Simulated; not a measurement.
# SSr (charge +1): rigid scan of one bond length in Python

How does the energy of SSr (charge +1) change as one bond is stretched? Aim: a rigid scan of one bond length, for SSr (charge +1), run from a script.

Computed with an electronic-structure code through its Python package. Level of theory: CAM-B3LYP/def2-TZVP.

## (1) Starting point

Bond lengths: Sr1–S2 2.795 Å.

The script reads ssr.xyz:

```xyz
2

Sr    0.00000    0.00000    0.00000
S     0.00000    0.00000    2.79500
```

## (2) Script

scan.py

```python
"""Potential curve of SSr(+) along one bond."""

import warnings

import dft as az
from ase.data import atomic_masses, atomic_numbers
import matplotlib.pyplot as plt
import numpy as np

BASIS_SET = "def2-TZVP"
XC = "cam_b3lyp"
CHARGE = 1


def main() -> None:
    warnings.simplefilter("ignore", az.DeckWarning)

    mol = az.Crystal.molecule_from_extxyz("ssr.xyz")

    symbols = [site.symbol for site in mol.cartesian_sites]
    start = np.array([site.position_ang for site in mol.cartesian_sites])
    axis = (start[1] - start[0]) / np.linalg.norm(start[1] - start[0])
    moving = [1]
    lengths, energies = [2.46, 2.571, 2.683, 2.795, 2.907, 3.019, 3.13, 3.298], []
    for length in lengths:
        xyz = start.copy()
        xyz[moving] += (length - np.linalg.norm(start[1] - start[0])) * axis
        point = az.Crystal.molecule()
        for symbol, place in zip(symbols, xyz):
            point = point.atom(symbol, place.tolist())
        job = point.calculation()
        job = job.basis(gaussian=BASIS_SET)
        job = job.functional(XC)
        job = job.charge(CHARGE)
        job = job.spin("collinear", total=1)
        job = job.accuracy("medium")
        summary = job.run().report
        energies.append(summary["free_energy_ev"])
        print(f"r = {length:6.3f} A  E = {energies[-1]:.5f} eV  <S^2> = {abs(summary['mean_field']['state']['spin_squared']):.3f}")

    # quartic fit about the minimum
    fit = np.polynomial.Polynomial.fit(lengths, np.array(energies) - min(energies), 4).convert()
    roots = [r.real for r in fit.deriv().roots() if abs(r.imag) < 1e-9 and fit.deriv(2)(r.real) > 0]
    r_e = min(roots, key=lambda r: abs(r - lengths[int(np.argmin(energies))]))
    print(f"minimum of the fit at {r_e:.4f} A, force constant {fit.deriv(2)(r_e):.2f} eV/A^2")
    m1, m2 = (atomic_masses[atomic_numbers[s]] for s in symbols)
    mu = m1 * m2 / (m1 + m2)
    print(f"harmonic wavenumber {521.4709 * np.sqrt(fit.deriv(2)(r_e) / mu):.0f} 1/cm, rotational constant {16.857629 / (mu * r_e ** 2):.4f} 1/cm")
    plt.figure(figsize=(4.5, 3))
    plt.plot(lengths, np.array(energies) - min(energies), "o-")
    plt.xlabel("bond length (A)")
    plt.ylabel("E - E(min) (eV)")
    plt.tight_layout()
    plt.savefig("scan.png", dpi=100)


if __name__ == "__main__":
    main()
```

## (3) The input behind the calls

The engine receives this input (first run):

```yaml
crystal:
  periodic: [false, false, false]
  atoms:
    - { symbol: Sr, position_ang: [0.0, 0.0, 0.0] }
    - { symbol: S, position_ang: [0.0, 0.0, 2.46] }
accuracy: medium
basis:
  gaussian:
    orbitals: def2-TZVP
hamiltonian:
  xc: cam_b3lyp
magnetization:
  spin_polarized: true
  initial_magnetization: 1.0
total_charge: 1.0
```

## (4) Running it

Started as:

```bash
> python scan.py
```

Standard output:

```text
r =  2.460 A  E = -11664.59289 eV  <S^2> = 0.754
r =  2.571 A  E = -11664.71340 eV  <S^2> = 0.754
r =  2.683 A  E = -11664.69776 eV  <S^2> = 0.754
r =  2.795 A  E = -11664.58855 eV  <S^2> = 0.755
r =  2.907 A  E = -11664.41777 eV  <S^2> = 0.755
r =  3.019 A  E = -11664.20829 eV  <S^2> = 0.756
r =  3.130 A  E = -11663.97855 eV  <S^2> = 0.758
r =  3.298 A  E = -11663.61355 eV  <S^2> = 0.765
minimum of the fit at 2.6118 A, force constant 9.50 eV/A^2
harmonic wavenumber 332 1/cm, rotational constant 0.1053 1/cm
```

It took 44 s on 1 thread of Arm Neoverse V2, shared host; peak memory 0.3 GiB.

## (5) Inputs of later runs

The engine's inputs for some of the other runs:

Run 3, against run 1:

```diff
@@ -5 +5 @@
-    - { symbol: S, position_ang: [0.0, 0.0, 2.46] }
+    - { symbol: S, position_ang: [0.0, 0.0, 2.683] }
```

Run 4, against run 1:

```diff
@@ -5 +5 @@
-    - { symbol: S, position_ang: [0.0, 0.0, 2.46] }
+    - { symbol: S, position_ang: [0.0, 0.0, 2.795] }
```

Run 5, against run 1:

```diff
@@ -5 +5 @@
-    - { symbol: S, position_ang: [0.0, 0.0, 2.46] }
+    - { symbol: S, position_ang: [0.0, 0.0, 2.907] }
```

## (6) The engine's runs

From the records of these 8 runs:

```csv
run,distance (Å),energy from run 2 (eV),<S²>,SCF cycles,CPU time (s)
1,2.46,0.1205,0.75,26,5.2
2,2.57,0.0000,0.75,26,5.4
3,2.68,0.0156,0.75,26,5.5
4,2.79,0.1249,0.75,25,5.4
5,2.91,0.2956,0.76,25,5.2
6,3.02,0.5051,0.76,26,5.4
7,3.13,0.7349,0.76,34,6.1
8,3.30,1.0999,0.77,37,4.9
```

## (7) What came out

```
                        quantity     value
bond length at the fit's minimum  2.6118 Å
                   runs compared         8
                 range of energy  1.100 eV
      lowest point, distance (Å)      2.57
```

**Reading.** The lowest point is at 2.571 Å. At the shortest distance (2.46 Å) the energy is 0.12 eV higher, at the longest (3.30 Å) 1.10 eV. Caveats:
- The basis set is modest, and single-reference methods fail as a bond breaks.
- def2 sets replace the cores of elements past krypton by effective core potentials.
- The species is open-shell (spin multiplicity 2).
- For an odd-electron ion, approximate functionals spread the charge over both fragments and lower the stretched end too much.
- The spin state was assumed, and another may lie lower.
